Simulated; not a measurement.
**HfO2: one candidate structure**

Where does HfO2 go from the start given, AlB2 type (P6/mmm, No. 191)?

Program: an electronic-structure code. Level of theory: DFT PBE, scalar-relativistic, plane waves, PAW. These are calculated values, not measurements.

## (1) Starting point

Symmetry: P6/mmm, No. 191, hexagonal system. Conventional cell: a = 3.283 Å, b = 3.283 Å, c = 3.545 Å, α = 90.00°, β = 90.00°, γ = 120.00°. Hf (site symmetry 6/mmm) has 12 O at 2.59 Å as nearest neighbours. O (site symmetry -6m2) is surrounded by 3 O at 1.90 Å and 6 Hf at 2.59 Å.

Structure file:

```cif
data_structure
_symmetry_space_group_name_H-M 'P 1'
_symmetry_Int_Tables_number 1
_cell_length_a 3.2828
_cell_length_b 3.2828
_cell_length_c 3.5446
_cell_angle_alpha 90.000
_cell_angle_beta 90.000
_cell_angle_gamma 120.000
_cell_volume 33.08
loop_
_atom_site_label
_atom_site_type_symbol
_atom_site_fract_x
_atom_site_fract_y
_atom_site_fract_z
_atom_site_occupancy
Hf1 Hf 0.00000 0.00000 0.00000 1
O1 O 0.33333 0.66667 0.50000 1
O2 O 0.66667 0.33333 0.50000 1
```

## (2) A first look at the start

Input file input.yaml:

```yaml
crystal:
  lattice:
    - [3.2828142481, 0.0, 0.0]
    - [-1.641407124, 2.8430005347, 0.0]
    - [0.0, 0.0, 3.5445668791]
  atoms:
    - { symbol: Hf, position: [0.0, 0.0, 0.0] }
    - { symbol: O, position: [0.3333333333, 0.6666666667, 0.5] }
    - { symbol: O, position: [0.6666666667, 0.3333333333, 0.5] }
basis:
  ecutwfc: 420
kpoints:
  mp_grid: { grid: [6, 6, 6] }
hamiltonian:
  xc: pbe
scf:
  occupations: { method: gaussian, width: 0.1 }
  lower_state_search: "off"
output:
  forces: true
  stress: true
  eigenvalues: true
```

Command:

```sh
dft run input.yaml --threads 1 --pin off --max-ram 2560MiB --backend cpu --events-out ev --progress --plain --runs-dir out
```

Standard output (excerpt; [...] marks lines left out):

```text
[...]
SCF converged after 7 iterations
Free energy (F): -16852.038541 eV
[...]
E sigma→0 (E₀):  -16852.033777 eV
Entropy (-TS):   -0.009529 eV (-3.176 meV/atom)
Fermi energy:    18.401943 eV
[...]
--- Forces (eV/Å), atoms counted from 1 ---
  atom   1  Hf     0.00000000     0.00000000     0.00000000
  atom   2  O      0.00000000     0.00000000    -0.00000000
  atom   3  O     -0.00000000    -0.00000000     0.00000000
[...]
--- Stress (GPa, compression-positive) ---
       38.515320       0.000000       0.000000
        0.000000      38.515320      -0.000000
        0.000000      -0.000000     -55.063725
  P = ⅓ Tr σ = 7.3223 GPa (73.223 kbar)
--- Band table (eV; the first three rows and the last of 28) ---
  k-point 0: bands = ["-45.3752", "-13.8921", "-13.7565", "-13.7565", "-3.8528", "2.9256", "4.6650", "4.6650", "4.6666", "4.6814", "4.6926", "4.6968", "4.6968", "11.7377", "11.7377", "11.9904", "14.6798", "16.4768", "17.1403", "17.1403", "19.4442", "19.8119", "19.8119"]
[...]
```

Wall time 2.6 s (1 thread of Intel Xeon Platinum 8259CL at 2.50GHz (Skylake/Cascade Lake), shared host); peak memory 0.36 GiB.

The probe gives pressure 7.3 GPa, largest force 0.00 eV/Å, gap on this mesh none (metal). With stress or forces this large, a rough relaxation on a coarse mesh goes ahead of the careful one.

## (3) A loose first relaxation

input.yaml, as its differences from that of step 2:

```diff
@@ -22 +22,6 @@
   eigenvalues: true
+relax:
+  adjacent_minimum: "off"
+  f_tol: 0.04
+  max_steps: 70
+  cell: { stress_tol: 0.4 }
```

Command:

```sh
dft run input.yaml --threads 1 --pin off --max-ram 2560MiB --backend cpu --events-out ev --progress --plain --runs-dir out
```

Standard output:

```text
Warning: RAYON_NUM_THREADS=1 ignored (pool sized by the plan → 1); use --threads N
Engine: dft, x86_64-unknown-linux-gnu
Pseudopotentials: kind: paw
Pseudopotential: Hf, paw, valence charge 26, recommended cutoff 420 eV (normal), Hf.paw
Pseudopotential: O, paw, valence charge 6, recommended cutoff 420 eV (normal), O.paw
Functional definition: PBE
  parameter kappa = 0.804
  parameter beta = 0.06672455060314922
  exchange = pbe_x(kappa = kappa, mu = beta*pi^2/3)
  correlation = pbe_c(beta = beta)
Crystal: 3 atoms, lattice volume = 33.082 Å³
Basis set: ecut = 420 eV, 647 PW (Γ), exchange–correlation on 48×48×48 points (8 copies of the dense FFT grid, shifted against one another)
Bands: 23, of which v1, the nominal top of the filled ones, is band 19 counted from 1 (18 counted from 0)
Symmetry: 24 space group operations
Space group: P6/mmm (ITA 191), of the structure as read, at distance tolerance 3.2e-5 Å
k-points: 28 of 216
Non-local potential: Hf, projectors of the file, l = 0: 3, l = 1: 2, l = 2: 2, l = 3: 3
Non-local potential: O, projectors of the file, l = 0: 2, l = 1: 2, l = 2: 1
PAW form: soft (Blöchl's): semilocal exchange-correlation on the pseudo side does not see the compensation charge
PAW one-centre angular grid: Hf, 590 points (default); XC on 64 Gauss nodes
PAW one-centre angular grid: O, 110 points (default); XC on 64 Gauss nodes
Initial density: superposition of atomic densities (neutral atoms: chi_scale 0, normalization atom), corrected by the library's trained network
Initial wavefunctions: pseudopotential atomic-orbital guess
Functional: x = pbe(κ = 0.804, μ = 0.2195149727645171), c = pbe(β = 0.06672455060314922)
SCF iter   1: F=—  HF=-16852.050058 eV  |F-HF|=—  |Δ(HF+E_count)|=         —  Δρ=1.26e-2  dr2=6.10e-2  ethr=1.77e-3  ⟨swp⟩=4.2  Hψ=2331  notcnv=0
preconditioner: auto → none  [metal: Δε(μ)=0.058 eV  Ē_g=16.384 eV  σ=0.100 eV  W_gap=0.31  n_scr=8 (ndim 8)  ℏωp=38.7 eV  f_vac=0.000  D(μ)=1.92/eV (n_scr^D=20)  sad-step TF]
SCF iter   2: F=—  HF=-16852.044543 eV  |F-HF|=—  |Δ(HF+E_count)|=   5.52e-3  Δρ=8.23e-3  dr2=3.03e-2  ethr=1.60e-4  ⟨swp⟩=1.0  Hψ=868  notcnv=0
SCF iter   3: F=—  HF=-16852.038784 eV  |F-HF|=—  |Δ(HF+E_count)|=   5.76e-3  Δρ=8.48e-4  dr2=2.62e-4  ethr=7.97e-5  ⟨swp⟩=2.0  Hψ=767  notcnv=0
SCF iter   4: F=—  HF=-16852.038770 eV  |F-HF|=—  |Δ(HF+E_count)|=   1.39e-5  Δρ=2.71e-4  dr2=1.63e-5  ethr=6.90e-7  ⟨swp⟩=2.0  Hψ=1152  notcnv=0
SCF iter   5: F=—  HF=-16852.038544 eV  |F-HF|=—  |Δ(HF+E_count)|=   2.26e-4  Δρ=6.73e-5  dr2=1.20e-6  ethr=4.29e-8  ⟨swp⟩=2.4  Hψ=1204  notcnv=0
SCF iter   6: F=—  HF=-16852.038541 eV  |F-HF|=—  |Δ(HF+E_count)|=   2.71e-6  Δρ=1.82e-5  dr2=1.45e-7  ethr=2.63e-10  ⟨swp⟩=7.2  Hψ=3329  notcnv=0
SCF iter   7: F=-16852.038541 eV  HF=-16852.038541 eV  |F-HF|=1.55e-8  |Δ(HF+E_count)|=   1.16e-7  Δρ=3.91e-6  dr2=4.74e-9  ethr=2.63e-10  ⟨swp⟩=4.5  Hψ=2366  notcnv=0
SCF 1 converged in 7 iterations: F = -16852.038541 eV  dr2 = 4.74e-9
relax step   1: F+E_penalty+E_count = -16852.03854129 eV  Δ(F+E_penalty+E_count) = +0.000e0 eV  max|allowed force component| = 6.168e-16 eV/Å  Δτ_max = 0.0000 Å  P = +7.322 GPa  Ω = 33.082 Å³  (7 SCF iters, dr2 threshold 1.00e-7 eV, accepted)
Crystal: 3 atoms, lattice volume = 33.262 Å³
Basis set: ecut = 420 eV, 635 PW (Γ), exchange–correlation on 48×48×48 points (8 copies of the dense FFT grid, shifted against one another)
Initial density: handed on by an earlier stage of this run
Initial wavefunctions: those handed on with the density
iter 1 solved again at ethr=1.16e-3 eV; its pass at ethr=3.10e-3 eV (dr2=4.41e-1 eV) is discarded
SCF iter   1: F=—  HF=-16853.136279 eV  |F-HF|=—  |Δ(HF+E_count)|=         —  Δρ=2.87e-2  dr2=4.44e-1  ethr=1.16e-3  ⟨swp⟩=1.1  Hψ=3909  notcnv=0
preconditioner: auto → none  [metal: Δε(μ)=0.095 eV  Ē_g=16.545 eV  σ=0.100 eV  W_gap=0.48  n_scr=8 (ndim 8)  ℏωp=38.6 eV  f_vac=0.000  D(μ)=1.70/eV (n_scr^D=20)]
SCF iter   2: F=—  HF=-16853.054677 eV  |F-HF|=—  |Δ(HF+E_count)|=   8.16e-2  Δρ=6.14e-3  dr2=2.19e-2  ethr=1.16e-3  ⟨swp⟩=2.0  Hψ=890  notcnv=0
SCF iter   3: F=—  HF=-16853.051826 eV  |F-HF|=—  |Δ(HF+E_count)|=   2.85e-3  Δρ=1.50e-3  dr2=6.99e-4  ethr=5.76e-5  ⟨swp⟩=1.9  Hψ=1010  notcnv=0
SCF iter   4: F=—  HF=-16853.051829 eV  |F-HF|=—  |Δ(HF+E_count)|=   2.77e-6  Δρ=3.59e-4  dr2=4.51e-5  ethr=1.84e-6  ⟨swp⟩=2.0  Hψ=1134  notcnv=0
SCF iter   5: F=—  HF=-16853.051529 eV  |F-HF|=—  |Δ(HF+E_count)|=   3.00e-4  Δρ=1.70e-4  dr2=4.47e-6  ethr=1.19e-7  ⟨swp⟩=2.4  Hψ=1267  notcnv=0
SCF iter   6: F=—  HF=-16853.051530 eV  |F-HF|=—  |Δ(HF+E_count)|=   1.07e-6  Δρ=7.85e-5  dr2=1.50e-6  ethr=1.18e-8  ⟨swp⟩=2.0  Hψ=1159  notcnv=0
SCF iter   7: F=-16853.051530 eV  HF=-16853.051530 eV  |F-HF|=4.09e-8  |Δ(HF+E_count)|=   5.70e-7  Δρ=1.76e-5  dr2=4.87e-8  ethr=7.89e-10  ⟨swp⟩=5.1  Hψ=3543  notcnv=0
SCF 2 converged in 7 iterations: F = -16853.051530 eV  dr2 = 4.87e-8
relax step   2: F+E_penalty+E_count = -16853.05152967 eV  Δ(F+E_penalty+E_count) = -1.013e0 eV  max|allowed force component| = 2.961e-16 eV/Å  Δτ_max = 0.0000 Å  P = -0.722 GPa  Ω = 33.262 Å³  energy of the carried Pulay correction = -7.158e-4 eV  (7 SCF iters, dr2 threshold 3.00e-7 eV, accepted)
Crystal: 3 atoms, lattice volume = 32.875 Å³
iter 1 solved again at ethr=1.01e-3 eV; its pass at ethr=3.10e-3 eV (dr2=3.83e-1 eV) is discarded
SCF iter   1: F=—  HF=-16854.014659 eV  |F-HF|=—  |Δ(HF+E_count)|=         —  Δρ=2.84e-2  dr2=3.88e-1  ethr=1.01e-3  ⟨swp⟩=1.3  Hψ=4082  notcnv=0
preconditioner: auto → none  [metal: Δε(μ)=0.035 eV  Ē_g=16.698 eV  σ=0.100 eV  W_gap=0.19  n_scr=8 (ndim 8)  ℏωp=38.9 eV  f_vac=0.000  D(μ)=2.58/eV (n_scr^D=26)]
SCF iter   2: F=—  HF=-16853.940762 eV  |F-HF|=—  |Δ(HF+E_count)|=   7.39e-2  Δρ=8.50e-3  dr2=3.68e-2  ethr=1.01e-3  ⟨swp⟩=2.0  Hψ=853  notcnv=0
SCF iter   3: F=—  HF=-16853.939362 eV  |F-HF|=—  |Δ(HF+E_count)|=   1.40e-3  Δρ=2.27e-3  dr2=9.57e-4  ethr=9.68e-5  ⟨swp⟩=2.0  Hψ=1039  notcnv=0
SCF iter   4: F=—  HF=-16853.939271 eV  |F-HF|=—  |Δ(HF+E_count)|=   9.08e-5  Δρ=1.27e-3  dr2=5.59e-4  ethr=2.52e-6  ⟨swp⟩=2.0  Hψ=1189  notcnv=0
SCF iter   5: F=—  HF=-16853.939208 eV  |F-HF|=—  |Δ(HF+E_count)|=   6.30e-5  Δρ=5.43e-4  dr2=1.02e-4  ethr=1.47e-6  ⟨swp⟩=1.4  Hψ=733  notcnv=0
SCF iter   6: F=—  HF=-16853.939006 eV  |F-HF|=—  |Δ(HF+E_count)|=   2.02e-4  Δρ=8.18e-5  dr2=2.70e-6  ethr=2.69e-7  ⟨swp⟩=2.2  Hψ=1068  notcnv=0
SCF iter   7: F=—  HF=-16853.939004 eV  |F-HF|=—  |Δ(HF+E_count)|=   1.51e-6  Δρ=6.18e-5  dr2=9.88e-7  ethr=7.89e-10  ⟨swp⟩=8.0  Hψ=3753  notcnv=0
SCF iter   8: F=-16853.939004 eV  HF=-16853.939004 eV  |F-HF|=1.34e-8  |Δ(HF+E_count)|=   8.94e-8  Δρ=6.25e-6  dr2=1.75e-8  ethr=7.89e-10  ⟨swp⟩=4.0  Hψ=2940  notcnv=0
SCF 3 converged in 8 iterations: F = -16853.939004 eV  dr2 = 1.75e-8
relax step   3: F+E_penalty+E_count = -16853.93900420 eV  Δ(F+E_penalty+E_count) = -8.875e-1 eV  max|allowed force component| = 1.357e-16 eV/Å  Δτ_max = 0.0000 Å  P = -4.995 GPa  Ω = 32.875 Å³  energy of the carried Pulay correction = +9.721e-4 eV  (8 SCF iters, dr2 threshold 3.00e-7 eV, accepted)
[... from here on, the SCF cycles and remarks between the steps are left out ...]
relax step   4: F+E_penalty+E_count = -16854.81851348 eV  Δ(F+E_penalty+E_count) = -8.795e-1 eV  max|allowed force component| = 1.727e-16 eV/Å  Δτ_max = 0.0000 Å  P = -7.178 GPa  Ω = 32.214 Å³  energy of the carried Pulay correction = +3.872e-3 eV  (6 SCF iters, dr2 threshold 3.00e-7 eV, accepted)
relax step   5: F+E_penalty+E_count = -16855.42684623 eV  Δ(F+E_penalty+E_count) = -6.083e-1 eV  max|allowed force component| = 9.252e-17 eV/Å  Δτ_max = 0.0000 Å  P = -4.014 GPa  Ω = 31.070 Å³  energy of the carried Pulay correction = +8.986e-3 eV  (6 SCF iters, dr2 threshold 3.00e-7 eV, accepted)
relax step   6: F+E_penalty+E_count = -16855.45053617 eV  Δ(F+E_penalty+E_count) = -2.369e-2 eV  max|allowed force component| = 8.635e-17 eV/Å  Δτ_max = 0.0000 Å  P = -15.216 GPa  Ω = 32.266 Å³  energy of the carried Pulay correction = +3.731e-3 eV  (6 SCF iters, dr2 threshold 3.00e-7 eV, accepted)
relax step   7: F+E_penalty+E_count = -16855.62498364 eV  Δ(F+E_penalty+E_count) = -1.744e-1 eV  max|allowed force component| = 7.401e-17 eV/Å  Δτ_max = 0.0000 Å  P = -0.653 GPa  Ω = 30.279 Å³  energy of the carried Pulay correction = +1.264e-2 eV  (6 SCF iters, dr2 threshold 3.00e-7 eV, accepted)
relax step   8: F+E_penalty+E_count = -16855.62561803 eV  Δ(F+E_penalty+E_count) = -6.344e-4 eV  max|allowed force component| = 2.159e-16 eV/Å  Δτ_max = 0.0000 Å  P = +0.106 GPa  Ω = 30.181 Å³  energy of the carried Pulay correction = +1.309e-2 eV  (6 SCF iters, dr2 threshold 3.00e-7 eV, accepted)
relax step   9: F+E_penalty+E_count = -16855.66696258 eV  Δ(F+E_penalty+E_count) = -4.134e-2 eV  max|allowed force component| = 3.577e-16 eV/Å  Δτ_max = 0.0000 Å  P = +1.815 GPa  Ω = 30.181 Å³  stress off target by 2.80e0 GPa  SCF on the basis re-selected at this cell (its energy is not comparable with the rows above)  (7 SCF iters)
relax step  10: F+E_penalty+E_count = -16855.66796714 eV  Δ(F+E_penalty+E_count) = -1.005e-3 eV  max|allowed force component| = 1.974e-16 eV/Å  Δτ_max = 0.0000 Å  P = +0.188 GPa  Ω = 30.386 Å³  energy of the carried Pulay correction = -9.515e-4 eV  (6 SCF iters, dr2 threshold 3.00e-7 eV, accepted)
Basis set: ecut = 420 eV, 597 PW (Γ), exchange–correlation on 50×50×40 points (8 copies of the dense FFT grid, shifted against one another)
iter 1 solved again at ethr=1.73e-8 eV; its pass at ethr=3.10e-3 eV (dr2=6.57e-6 eV) is discarded
SCF iter   1: F=—  HF=-16855.669354 eV  |F-HF|=—  |Δ(HF+E_count)|=         —  Δρ=1.33e-4  dr2=5.19e-7  ethr=1.73e-8  ⟨swp⟩=3.4  Hψ=4464  notcnv=0
preconditioner: auto → none  [metal: Δε(μ)=0.050 eV  Ē_g=17.196 eV  σ=0.100 eV  W_gap=0.28  n_scr=8 (ndim 8)  ℏωp=40.4 eV  f_vac=0.000  D(μ)=1.58/eV (n_scr^D=8)]
SCF iter   2: F=—  HF=-16855.669203 eV  |F-HF|=—  |Δ(HF+E_count)|=   1.52e-4  Δρ=6.30e-5  dr2=8.05e-8  ethr=1.37e-9  ⟨swp⟩=2.0  Hψ=1072  notcnv=0
SCF iter   3: F=—  HF=-16855.669205 eV  |F-HF|=—  |Δ(HF+E_count)|=   2.80e-6  Δρ=2.15e-5  dr2=9.88e-9  ethr=2.12e-10  ⟨swp⟩=2.7  Hψ=1146  notcnv=0
iter 4 did not close the SCF: its close was put off for the readings that it lacked (scf_convergence_deferred on its scf_iter line)
SCF iter   4: F=-16855.669206 eV  HF=-16855.669206 eV  |F-HF|=1.64e-9  |Δ(HF+E_count)|=   3.77e-7  Δρ=2.32e-6  dr2=4.17e-10  ethr=2.60e-11  ⟨swp⟩=2.0  Hψ=1163  notcnv=0
iter 5 did not close the SCF: its close was put off for the readings that it lacked (scf_convergence_deferred on its scf_iter line)
SCF iter   5: F=-16855.669206 eV  HF=-16855.669206 eV  |F-HF|=2.91e-11  |Δ(HF+E_count)|=   2.23e-9  Δρ=5.53e-7  dr2=6.48e-11  ethr=1.10e-12  ⟨swp⟩=2.2  Hψ=1186  notcnv=0
SCF iter   6: F=-16855.669206 eV  HF=-16855.669206 eV  |F-HF|=1.46e-11  |Δ(HF+E_count)|=  5.09e-11  Δρ=2.43e-7  dr2=1.94e-11  ethr=1.00e-12  ⟨swp⟩=3.0  Hψ=2233  notcnv=0
SCF 11 converged in 6 iterations: F = -16855.669206 eV  dr2 = 1.94e-11
relax step  11: F+E_penalty+E_count = -16855.66920583 eV  Δ(F+E_penalty+E_count) = -1.239e-3 eV  max|allowed force component| = 3.331e-16 eV/Å  Δτ_max = 0.0000 Å  P = +0.251 GPa  Ω = 30.386 Å³  stress off target by 2.81e-1 GPa  SCF on the basis re-selected at this cell (its energy is not comparable with the rows above)  (6 SCF iters)
basis re-selected at this cell: Δ(F+E_penalty+E_count) = -1.239e-3 eV, ΔP = +0.063 GPa vs the last step (what re-selecting the basis moved, of the pressure what is left beyond the Pulay correction that the steps carried, after the strain that the cell walked since its last selection, with what the two solves' SCF thresholds leave and, on support functions, any second-order correction that the steps lacked; it is no measure of the basis error at this ecutwfc). The dense FFT grid was sized anew with the basis: this SCF ran on 25×25×20 points, the steps before it on 24×24×20, so part of this shift can come from that change (see relax.cell in the input reference). This SCF's stress stands 2.81e-1 GPa from its target on what of the cell is left free (relax.cell.stress_tol is 4.00e-1 GPa) and its largest allowed force component is 3.33e-16 eV/Å (relax.f_tol is 4.00e-2 eV/Å): within both
SCF converged after 6 iterations
Free energy (F): -16855.669206 eV
Harris-Foulkes:  -16855.669206 eV  (|F-HF|=1.46e-11)
Internal energy: -16855.661316 eV  (E = F + TS)
E sigma→0 (E₀):  -16855.665261 eV
Entropy (-TS):   -0.007890 eV (-2.630 meV/atom)
Fermi energy:    19.276806 eV
--- Per-component energies (eV) ---
  E_band       = 112.914301
  E_kinetic    = 769.034386
  E_local      = -5246.774040  (includes V_loc(G=0)·N_el)
  E_nonlocal   = -1148.340648
  E_hartree    = 2416.527276
  E_xc         = -446.807049
  E_vxc        = -453.789708  (∫ρ·V_xc dr)
  E_paw        = -7239.688637  (= ΣΔE_a)
  E_vpaw       = 1359.724860  (= ΣTr[D̂ρ^β])
  E_aug_tail   = 0.004764  (compensation charges beyond the density's cutoff)
  E_ewald      = -5959.617367
  E_smearing   = -0.007890  (= −TS)
  E_closure    = 0.000000  (closes the sum)
  Σ components = -16855.669206   (vs F -16855.669206, Δ=0.00e0)
--- Forces (eV/Å), atoms counted from 1 ---
  atom   1  Hf     0.00000000     0.00000000     0.00000000
  atom   2  O      0.00000000     0.00000000     0.00000000
  atom   3  O     -0.00000000    -0.00000000    -0.00000000
  max |Σ_I F_I| component: 1.11e-16 eV/Å
--- Stress (GPa, compression-positive) ---
        0.281336      -0.000000       0.000000
       -0.000000       0.281336      -0.000000
        0.000000      -0.000000       0.188863
  P = ⅓ Tr σ = 0.2505 GPa (2.505 kbar)
--- Band table (eV; the first three rows and the last of 28) ---
  k-point 0: bands = ["-43.8228", "-12.3499", "-12.3499", "-11.6452", "-1.6688", "3.0033", "6.2488", "6.2488", "6.3213", "6.3213", "6.3312", "6.3606", "6.3829", "12.4517", "12.4517", "16.1027", "16.6632", "17.7170", "17.7170", "18.4472", "22.2265", "24.0209", "24.0209"]
  k-point 1: bands = ["-43.7882", "-12.2994", "-12.2994", "-12.1186", "-1.3472", "3.1388", "6.2737", "6.2737", "6.3040", "6.3040", "6.3161", "6.3319", "6.3652", "12.7848", "12.7848", "14.2710", "17.0834", "17.0834", "17.8375", "18.5716", "23.2260", "23.2260", "23.9675"]
  k-point 2: bands = ["-43.7183", "-12.9787", "-12.1966", "-12.1966", "-0.6944", "3.4326", "6.2614", "6.2712", "6.2712", "6.3207", "6.3283", "6.3283", "6.3332", "11.9208", "13.5888", "13.5888", "15.9114", "15.9114", "16.7290", "21.5743", "21.5743", "22.9244", "24.1162"]
  k-point 27: bands = ["-43.6759", "-13.2725", "-12.2589", "-12.2589", "0.9127", "0.9127", "6.2224", "6.3126", "6.3126", "6.3135", "6.3251", "6.3508", "6.3508", "12.9572", "13.5859", "13.5859", "15.2355", "15.2355", "19.9613", "23.0308", "23.3731", "23.3731", "24.2397"]
--- Relaxed structure (9 steps of the walk, 9 accepted, 2 SCFs on fresh bases) ---
  F+E_penalty+E_count = -16855.66920583 eV   max|allowed force component| = 3.331e-16 eV/Å   (the final SCF, on the basis selected at the relaxed cell)
  cell:  # Å, volume = 30.3861 Å³
    - [3.6022813595091248, -3.167675371397855e-11, -1.9695090765422257e-33]
    - [-1.8011406797271294, 3.1196671689298845, 1.098464197807354e-33]
    - [-2.126546345078327e-33, 1.417697563385551e-34, 2.703889008948208]
  atoms:
    - { symbol: Hf, position: [-2.6877569671196195e-34, 5.645238545090003e-35, 4.761361486989654e-35] }
    - { symbol: O, position: [0.33333333333333337, 0.6666666666666667, 0.5] }
    - { symbol: O, position: [0.6666666666666666, 0.33333333333333337, 0.5] }
```

It took 26 s on 1 thread of Intel Xeon Platinum 8259CL at 2.50GHz (Skylake/Cascade Lake), shared host; peak memory 0.38 GiB.

Step by step:

| step | E - E(step 1) (eV/cell) | largest force component (eV/Å) | pressure (GPa) | volume (Å³) |
| --- | --- | --- | --- | --- |
| 1 | 0.0000 | 0.0000 | 7.32 | 33.08 |
| 2 | -1.0130 | 0.0000 | -0.72 | 33.26 |
| 3 | -1.9005 | 0.0000 | -5.00 | 32.88 |
| 4 | -2.7800 | 0.0000 | -7.18 | 32.21 |
| 5 | -3.3883 | 0.0000 | -4.01 | 31.07 |
| 6 | -3.4120 | 0.0000 | -15.22 | 32.27 |
| 7 | -3.5864 | 0.0000 | -0.65 | 30.28 |
| 8 | -3.5871 | 0.0000 | 0.11 | 30.18 |
| 9 | -3.6284 | 0.0000 | 1.81 | 30.18 |
| 10 | -3.6294 | 0.0000 | 0.19 | 30.39 |
| 11 | -3.6307 | 0.0000 | 0.25 | 30.39 |

Step 1 is the start. Steps 9, 11 each repeat the geometry before them on a plane-wave basis chosen anew, so the energy can jump there without any move.

|  | before | after | change |
| --- | --- | --- | --- |
| a (Å) | 3.283 | 3.602 | +9.7 % |
| b (Å) | 3.283 | 3.602 | +9.7 % |
| c (Å) | 3.545 | 2.704 | -23.7 % |
| volume (Å³/atom) | 11.03 | 10.13 | -8.1 % |
| shortest distance (Å) | 1.895 | 2.080 | +9.7 % |
| space group (0.01 Å) | P6/mmm | P6/mmm | same |

The run keeps the 24 symmetry operations of the start, so it could not have lowered the symmetry.

(Part 1 of 2 ends here.)
